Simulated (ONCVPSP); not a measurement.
# Pseudopotential generation for nickel: ONCV, PBE

Do these settings give a usable potential? It is generated, then checked for transferability, scattering, ghosts and hardness.

Program: ONCVPSP 4.0.1.1 (patched build). Reference atom: PBE, scalar-relativistic, spherical and spin-unpolarised. All values are calculated.

## 1. The atom and the settings

Typed settings, in words:

| Quantity | Value |
| --- | --- |
| element | nickel (Ni, Z = 28) |
| type | optimised norm-conserving Vanderbilt (ONCV) |
| frozen core | [Ne] |
| valence charge | 18 |
| reference configuration | 3s2 3p6 3d8 4s2 |
| partial waves | 3s+4s: rc 1.35 bohr, ncon 5, nbas 8, qcut 10.9 1/bohr, 2 projectors; 3p: rc 0.85 bohr, ncon 4, nbas 8, qcut 11.2 1/bohr, 3 projectors, debl 0.6 Ha; 3d: rc 1.50 bohr, ncon 4, nbas 9, qcut 9.8 1/bohr, 2 projectors, debl 3 Ha |
| local potential | polynomial inside 0.75 bohr (lpopt 5, dvloc0 4 Ha) |
| core correction | not asked for |

The outer shells as boxes (Hund's rule for the drawing; the calculation is spin-unpolarised):

```
[Ne] core
3s [↑↓]
3p [↑↓][↑↓][↑↓]
3d [↑↓][↑↓][↑↓][↑ ][↑ ]
4s [↑↓]
```

An earlier all-electron run gives the scale for the radii.

All-electron outer shells of the reference configuration (PBE, scalar-relativistic, ld1.x):

| shell | level (eV) | outermost node (bohr) | outermost maximum (bohr) |
| --- | --- | --- | --- |
| 2p | -844.68 | – | 0.16 |
| 3s | -111.06 | 0.30 | 0.64 |
| 3p | -71.39 | 0.27 | 0.65 |
| 3d | -8.87 | – | 0.63 |
| 4s | -5.64 | 0.92 | 2.24 |
| 4p | -1.22 | 1.00 | 3.17 |

## 2. Generation

Ni.dat

```
# ATOM AND REFERENCE CONFIGURATION
# atsym  z   nc   nv     iexc    psfile
  Ni 28.00    3    4        4      upf
#
#   n    l    f
    1    0    2.00
    2    0    2.00
    2    1    6.00
    3    0    2.00
    3    1    6.00
    3    2    8.00
    4    0    2.00
#
# PSEUDOPOTENTIAL AND OPTIMIZATION
# lmax
    2
#
#   l,   rc,      ep,       ncon, nbas, qcut
    0    1.35    0.00    5    8   10.90
    1    0.85    0.00    4    8   11.20
    2    1.50    0.00    4    9    9.80
#
# LOCAL POTENTIAL
# lloc, lpopt,  rc(5),   dvloc0
    4    5    0.75    4.00
#
# VANDERBILT-KLEINMAN-BYLANDER PROJECTORs
# l, nproj, debl
    0    2    3.10
    1    3    0.60
    2    2    3.00
#
# MODEL CORE CHARGE
# icmod, fcfact, rcfact
    0    0.00    0.00
#
# LOG DERIVATIVE ANALYSIS
# epsh1, epsh2, depsh
   -6.00    5.00    0.04
#
# OUTPUT GRID
# rlmax, drl
    6.00    0.01
#
# TEST CONFIGURATIONS
# ncnf
    4
# nvcnf
#   n    l    f
    4
    3    0    2.00
    3    1    6.00
    3    2    8.00
    4    0    1.00
#
    4
    3    0    2.00
    3    1    6.00
    3    2    8.00
    4    0    0.00
#
    4
    3    0    2.00
    3    1    6.00
    3    2    7.00
    4    0    0.00
#
    4
    3    0    2.00
    3    1    6.00
    3    2    9.00
    4    0    1.00
#
```

Launch:

```
$ oncvpsp.x < Ni.dat > Ni.out
```

The output, Ni.out (without the consistency checks and plot data):

```text
ONCVPSP  (Optimized Norm-Conservinng Vanderbilt PSeudopotential)
scalar-relativistic version 4.0.1.1, modified

#   n    l    f        energy (Ha)
    1    0    2.00    -3.0179302E+02
    2    0    2.00    -3.6081658E+01
    2    1    6.00    -3.1041524E+01
    3    0    2.00    -4.0813551E+00
    3    1    6.00    -2.6234603E+00
    3    2    8.00    -3.2611809E-01
    4    0    2.00    -2.0737762E-01

Reference configufation results
  iterations    31
  all-electron total energy (Ha)   -1.52053716D+03

Begin loop to  construct optimized pseudo wave functions
and semi-local pseudopoentials for all angular momenta

Calculating optimized projector #   1

 for l=   0

    Fraction of norm inside rc  0.968875
    Optimizing pswf for qcut=  10.91 a_B^-1,  ecut=  59.51 Ha
    Residual kinetic energy error=  1.19D-06 Ha

    Energy error per electron        Cutoff
         Ha          eV             Ha
         0.01000     0.27211       30.10
         0.00100     0.02721       40.82
         0.00010     0.00272       48.14
         0.00001     0.00027       54.03

Calculating optimized projector #   2

 for l=   0

    Fraction of norm inside rc  0.052028
    Optimizing pswf for qcut=  10.91 a_B^-1,  ecut=  59.51 Ha
    Residual kinetic energy error=  6.16D-07 Ha

    Energy error per electron        Cutoff
         Ha          eV             Ha
         0.01000     0.27211       10.00
         0.00100     0.02721       33.43
         0.00010     0.00272       44.03
         0.00001     0.00027       51.66

WARNING wellstate: negative energy specified for n= 4 l=  1
WARNING scattering state with energy  0.25000000
WARNING will be used for the first projector

   Wellstate for l =  1  n =  4
     eigenvalue =   0.2500
     asymptotic potential =   0.7500
     half-point radius =  3.2511

   Wellstate for l =  1  n =  5
     eigenvalue =   0.8500
     asymptotic potential =   1.3500
     half-point radius =  4.6610

Calculating optimized projector #   1

 for l=   1

    Fraction of norm inside rc  0.646652
    Optimizing pswf for qcut=  11.20 a_B^-1,  ecut=  62.73 Ha
    Residual kinetic energy error=  2.10D-04 Ha

    Energy error per electron        Cutoff
         Ha          eV             Ha
         0.01000     0.27211       30.58
         0.00100     0.02721       38.36
         0.00010     0.00272      111.64
         0.00001     0.00027      277.62

Calculating optimized projector #   2

 for l=   1

    Fraction of norm inside rc  0.040068
    Optimizing pswf for qcut=  11.20 a_B^-1,  ecut=  62.73 Ha
    Residual kinetic energy error=  2.73D-05 Ha

    Energy error per electron        Cutoff
         Ha          eV             Ha
         0.01000     0.27211       23.51
         0.00100     0.02721       32.26
         0.00010     0.00272       40.21
         0.00001     0.00027       93.07

Calculating optimized projector #   3

 for l=   1

    Fraction of norm inside rc  0.024455
    Optimizing pswf for qcut=  11.20 a_B^-1,  ecut=  62.73 Ha
    Residual kinetic energy error=  2.05D-05 Ha

    Energy error per electron        Cutoff
         Ha          eV             Ha
         0.01000     0.27211       22.14
         0.00100     0.02721       31.24
         0.00010     0.00272       39.17
         0.00001     0.00027       71.75

   Wellstate for l =  2  n =  5
     eigenvalue =   2.6739
     asymptotic potential =   3.1739
     half-point radius =  3.0459

Calculating optimized projector #   1

 for l=   2

    Fraction of norm inside rc  0.835863
    Optimizing pswf for qcut=   9.80 a_B^-1,  ecut=  47.98 Ha
    Residual kinetic energy error=  3.29D-05 Ha

    Energy error per electron        Cutoff
         Ha          eV             Ha
         0.01000     0.27211       35.20
         0.00100     0.02721       40.94
         0.00010     0.00272       45.72
         0.00001     0.00027       97.54

Calculating optimized projector #   2

 for l=   2

    Fraction of norm inside rc  0.136779
    Optimizing pswf for qcut=   9.80 a_B^-1,  ecut=  47.98 Ha
    Residual kinetic energy error=  2.21D-04 Ha

    Energy error per electron        Cutoff
         Ha          eV             Ha
         0.01000     0.27211       37.01
         0.00100     0.02721       43.77
         0.00010     0.00272       61.42
         0.00001     0.00027      163.78

Construct Vanderbilt / Kleinmman-Bylander projectors

B matrix Hermiticity error, ll=   0
   1   2    4.1110E-04

  Orthonormal projector coefficients  1.6990E+01  2.4845E+00

B matrix Hermiticity error, ll=   1
   1   2    3.6616E-04
   1   3   -3.5927E-04
   2   3    1.9035E-05

  Orthonormal projector coefficients  1.0502E+02  7.5811E+00  1.1547E+00

B matrix Hermiticity error, ll=   2
   1   2   -2.9108E-04

  Orthonormal projector coefficients -5.3834E+00 -2.9043E+00

Pseudoatom total energy -164.745843

Diagnostic tests using Vanderbilt-Kleinman-Bylander pseudopotentials
  1 or more projectors used as specified by nproj input data

   l    rcore       rmatch      e in        delta e   norm test  slope test

   0   1.3515116   1.3925464  -4.0813551   0.0000081   1.0002209   1.0001976
   0   1.3515116   1.3925464  -0.2073776   0.0000043   1.0000359   1.0000271

   1   0.8526587   0.8785473  -2.6234603  -0.0000482   1.0001982   1.0002675
   1   0.8526587   0.8785473   0.2500000   0.0000533   1.0004693   1.0004693
   1   0.8526587   0.8785473   0.8500000   0.0000627   1.0005090   1.0005090

   2   1.5051626   1.5508626  -0.3261181  -0.0000032   1.0001096   1.0001189
   2   1.5051626   1.5508626   2.6738819   0.0000627   1.0001560   1.0001560

 Testing for bound ghosts
   n   l    E NL Schr. Eq   E Basis Diag.   E Cutoff

   1   0       -4.081347       -4.081341    144.86
   2   0       -0.207373       -0.097952    144.86

   2   1       -2.623508       -2.620376    542.96

   3   2       -0.326121       -0.324698    195.80

 Testing for highly-localized positive-energy ghosts
       l    <radius>/rc     E Basis Diag.   E Cutoff

       1        0.282315      362.977600    542.96  WARNING - GHOST(+)

Test configuration 0

   n   l     f        eae           eps        diff
   1   0  2.0000 -301.79302479
   2   0  2.0000  -36.08165790
   2   1  6.0000  -31.04152425
   3   0  2.0000   -4.08135507   -4.08134696    8.10D-06
   3   1  6.0000   -2.62346029   -2.62350850   -4.82D-05
   3   2  8.0000   -0.32611809   -0.32612131   -3.22D-06
   4   0  2.0000   -0.20737762   -0.20737333    4.30D-06

    Total energies and differences
      AE_ref= -1.52053716D+03  AE_tst= -1.52053716D+03  dif=  0.00D+00
      PS_ref= -1.64745843D+02  PS_tst= -1.64745843D+02  dif= -6.62D-12
      PSP excitation error=  6.62D-12

Test configuration 1

   n   l     f        eae           eps        diff
   1   0  2.0000 -302.12970706
   2   0  2.0000  -36.41105929
   2   1  6.0000  -31.37153017
   3   0  2.0000   -4.41610021   -4.41645185   -3.52D-04
   3   1  6.0000   -2.95872329   -2.95899007   -2.67D-04
   3   2  8.0000   -0.65871516   -0.65946191   -7.47D-04
   4   0  1.0000   -0.48450941   -0.48432528    1.84D-04

    Total energies and differences
      AE_ref= -1.52053716D+03  AE_tst= -1.52019455D+03  dif=  3.43D-01
      PS_ref= -1.64745843D+02  PS_tst= -1.64403278D+02  dif=  3.43D-01
      PSP excitation error=  4.62D-05

Test configuration 2

   n   l     f        eae           eps        diff
   1   0  2.0000 -302.52322818
   2   0  2.0000  -36.79354193
   2   1  6.0000  -31.75492161
   3   0  2.0000   -4.80484065   -4.80602253   -1.18D-03
   3   1  6.0000   -3.34774717   -3.34862454   -8.77D-04
   3   2  8.0000   -1.04241554   -1.04437024   -1.95D-03

    Total energies and differences
      AE_ref= -1.52053716D+03  AE_tst= -1.51955692D+03  dif=  9.80D-01
      PS_ref= -1.64745843D+02  PS_tst= -1.63765904D+02  dif=  9.80D-01
      PSP excitation error=  3.03D-04

Test configuration 3

   n   l     f        eae           eps        diff
   1   0  2.0000 -303.27509033
   2   0  2.0000  -37.56643301
   2   1  6.0000  -32.52586860
   3   0  2.0000   -5.53382286   -5.53322389    5.99D-04
   3   1  6.0000   -4.06840434   -4.06778858    6.16D-04
   3   2  7.0000   -1.72953876   -1.72441784    5.12D-03

    Total energies and differences
      AE_ref= -1.52053716D+03  AE_tst= -1.51818005D+03  dif=  2.36D+00
      PS_ref= -1.64745843D+02  PS_tst= -1.62389641D+02  dif=  2.36D+00
      PSP excitation error=  9.13D-04

Test configuration 4

   n   l     f        eae           eps        diff
   1   0  2.0000 -301.61056432
   2   0  2.0000  -35.87778085
   2   1  6.0000  -30.83974589
   3   0  2.0000   -3.89575397   -3.89542828    3.26D-04
   3   1  6.0000   -2.44273859   -2.44184464    8.94D-04
   3   2  9.0000   -0.17070397   -0.17167601   -9.72D-04
   4   0  1.0000   -0.16510629   -0.16428564    8.21D-04

    Total energies and differences
      AE_ref= -1.52053716D+03  AE_tst= -1.52059584D+03  dif= -5.87D-02
      PS_ref= -1.64745843D+02  PS_tst= -1.64805683D+02  dif= -5.98D-02
      PSP excitation error=  1.17D-03
```

Run time: 6.6 s. Hardware: 1 thread of Neoverse-N1, shared host.

The projector energies used in the p channel were -2.623, 0.250, 0.850 Ha; the program set a typed value aside.

Partial waves on a coarse radial grid (AE all-electron, PS pseudo):

| r (bohr) | 3s AE | 3s PS | 3d AE | 3d PS |
| --- | --- | --- | --- | --- |
| 0.075 | -0.0593 | 0.1768 | 0.0489 | 0.0047 |
| 0.150 | -0.6698 | 0.3565 | 0.2172 | 0.0357 |
| 0.225 | -0.5160 | 0.5389 | 0.4330 | 0.1118 |
| 0.300 | -0.0002 | 0.7189 | 0.6322 | 0.2390 |
| 0.375 | 0.5334 | 0.8866 | 0.7873 | 0.4091 |
| 0.450 | 0.9378 | 1.0293 | 0.8935 | 0.6022 |
| 0.525 | 1.1815 | 1.1344 | 0.9548 | 0.7916 |
| 0.600 | 1.2873 | 1.1933 | 0.9799 | 0.9514 |
| 0.675 | 1.2907 | 1.2026 | 0.9780 | 1.0614 |
| 0.750 | 1.2280 | 1.1658 | 0.9573 | 1.1129 |
| 0.825 | 1.1274 | 1.0919 | 0.9245 | 1.1086 |
| 0.900 | 1.0090 | 0.9925 | 0.8842 | 1.0598 |
| 0.975 | 0.8863 | 0.8803 | 0.8399 | 0.9831 |
| 1.050 | 0.7676 | 0.7660 | 0.7939 | 0.8948 |
| 1.125 | 0.6575 | 0.6572 | 0.7479 | 0.8084 |
| 1.200 | 0.5584 | 0.5583 | 0.7027 | 0.7324 |
| 1.275 | 0.4710 | 0.4709 | 0.6591 | 0.6700 |
| 1.350 | 0.3950 | 0.3949 | 0.6174 | 0.6199 |
| 1.425 | 0.3297 | 0.3297 | 0.5779 | 0.5781 |
| 1.500 | 0.2743 | 0.2742 | 0.5407 | 0.5406 |
| 1.575 | 0.2274 | 0.2273 | 0.5057 | 0.5056 |
| 1.650 | 0.1880 | 0.1880 | 0.4729 | 0.4728 |
| 1.725 | 0.1551 | 0.1550 | 0.4422 | 0.4422 |
| 1.800 | 0.1277 | 0.1277 | 0.4136 | 0.4135 |
| 1.875 | 0.1050 | 0.1049 | 0.3869 | 0.3868 |
| 1.950 | 0.0861 | 0.0861 | 0.3619 | 0.3619 |

## 3. Transferability, from the output's test configurations

Energies count from the reference configuration 3s2 3p6 3d8 4s2; the error is all-electron less pseudo.

| valence configuration | charge | ΔE all-electron (eV) | error AE − PS (meV) |
| --- | --- | --- | --- |
| 3s2 3p6 3d8 4s1 | +1 | 9.323 | +1.3 |
| 3s2 3p6 3d8 4s0 | +2 | 26.674 | +8.2 |
| 3s2 3p6 3d7 4s0 | +3 | 64.140 | +25 |
| 3s2 3p6 3d9 4s1 | 0 | -1.596 | +32 |

## 4. Scattering by logarithmic derivatives

Taken from the files of the generation run. The phase is arctan(r·R′/R) of the radial function R, unwrapped, with energies in Ha. A pole is an energy at which the radial function vanishes at the test radius. The pseudo phase is shifted by a multiple of π to meet the all-electron one at the reference energy. Levels narrower than the energy grid can be missing from the poles. The last column is the largest difference on the grid between −0.5 and +0.5 Ha.

```tsv
channel	radius (bohr)	reference (Ha)	poles AE	poles PS	window around the reference with phases within 0.05 rad (Ha)	largest difference near zero (rad)
s	1.37	-0.21	-3.70	-3.70	the whole range	0.000
p	0.86	-2.62	2.47	2.47	the whole range	0.000
d	1.52	-0.33	0.15	0.15	the whole range	0.000
```

Phases (rad) along the scan:

| E (Ha) | d AE | d PS | s AE | s PS |
| --- | --- | --- | --- | --- |
| -5.96 | 1.339 | 1.339 | 1.152 | 1.152 |
| -5.40 | 1.325 | 1.325 | 1.024 | 1.024 |
| -4.84 | 1.307 | 1.307 | 0.576 | 0.576 |
| -4.28 | 1.286 | 1.285 | -1.068 | -1.068 |
| -3.72 | 1.258 | 1.258 | -1.563 | -1.563 |
| -3.16 | 1.220 | 1.220 | -1.711 | -1.711 |
| -2.60 | 1.166 | 1.166 | -1.799 | -1.799 |
| -2.04 | 1.076 | 1.076 | -1.874 | -1.874 |
| -1.48 | 0.890 | 0.890 | -1.953 | -1.953 |
| -0.92 | 0.267 | 0.267 | -2.054 | -2.054 |
| -0.36 | -1.120 | -1.120 | -2.197 | -2.197 |
| 0.20 | -1.594 | -1.594 | -2.425 | -2.425 |
| 0.76 | -1.809 | -1.809 | -2.805 | -2.805 |
| 1.32 | -2.017 | -2.017 | -3.337 | -3.338 |
| 1.88 | -2.351 | -2.351 | -3.812 | -3.812 |
| 2.44 | -3.027 | -3.027 | -4.109 | -4.110 |
| 3.00 | -3.804 | -3.804 | -4.286 | -4.287 |
| 3.56 | -4.200 | -4.199 | -4.398 | -4.399 |
| 4.12 | -4.388 | -4.387 | -4.475 | -4.476 |
| 4.68 | -4.496 | -4.495 | -4.531 | -4.532 |

## 5. Plane-wave cutoff and ghosts

From the same output: the cutoffs (Ha) at which the residual kinetic energy of the hardest occupied pseudo-wave falls to 1 and 0.1 mHa per electron are 41 Ha and 112 Ha.

The program's own ghost test: no bound ghost flagged; GHOST(+) flagged for p at 9877.1 eV.

Cutoff (Ha) at which the first wave of each channel reaches a given error (Ha per electron):

| error | s | p | d |
| --- | --- | --- | --- |
| 1.0e-02 | 30.1 | 30.6 | 35.2 |
| 3.2e-03 | 35.8 | 34.4 | 38.2 |
| 1.0e-03 | 40.8 | 38.4 | 40.9 |
| 3.2e-04 | 44.7 | 54.5 | 43.2 |
| 1.0e-04 | 48.1 | 111.6 | 45.7 |
| 3.2e-05 | 51.3 | 246.6 | 49.3 |
| 1.0e-05 | 54.0 | 277.6 | 97.5 |

## 6. Outcome

| quantity | value |
| --- | --- |
| cutoffs for 1 and 0.1 mHa per electron, occupied waves | 41 Ha and 112 Ha |
| bound ghosts | none found |
| GHOST(+) flags | p at 9877 eV |
| largest test error (AE − PS) | +32 meV, for 3s2 3p6 3d9 4s1 |
| largest phase difference near zero energy, channels read | 0.000 rad |
| projector energies reset by the program | p: -2.623, 0.250, 0.850 Ha |

**Reading.** The worst unpolarised test, 3s2 3p6 3d9 4s1, is off by 32 meV on 1.6 eV; by total energies transferability rates as fair. By its cutoff, 41 Ha for the looser tolerance, it is hard. The tighter tolerance needs 112 Ha, and converged work needs a cutoff nearer that. The program's ghost test flags no bound state. Near zero energy the phases of the channels with partial waves agree within 0.001 rad. The program also flags highly localised states, GHOST(+) (p). These are tests on the free atom; a crystal test is still owed.
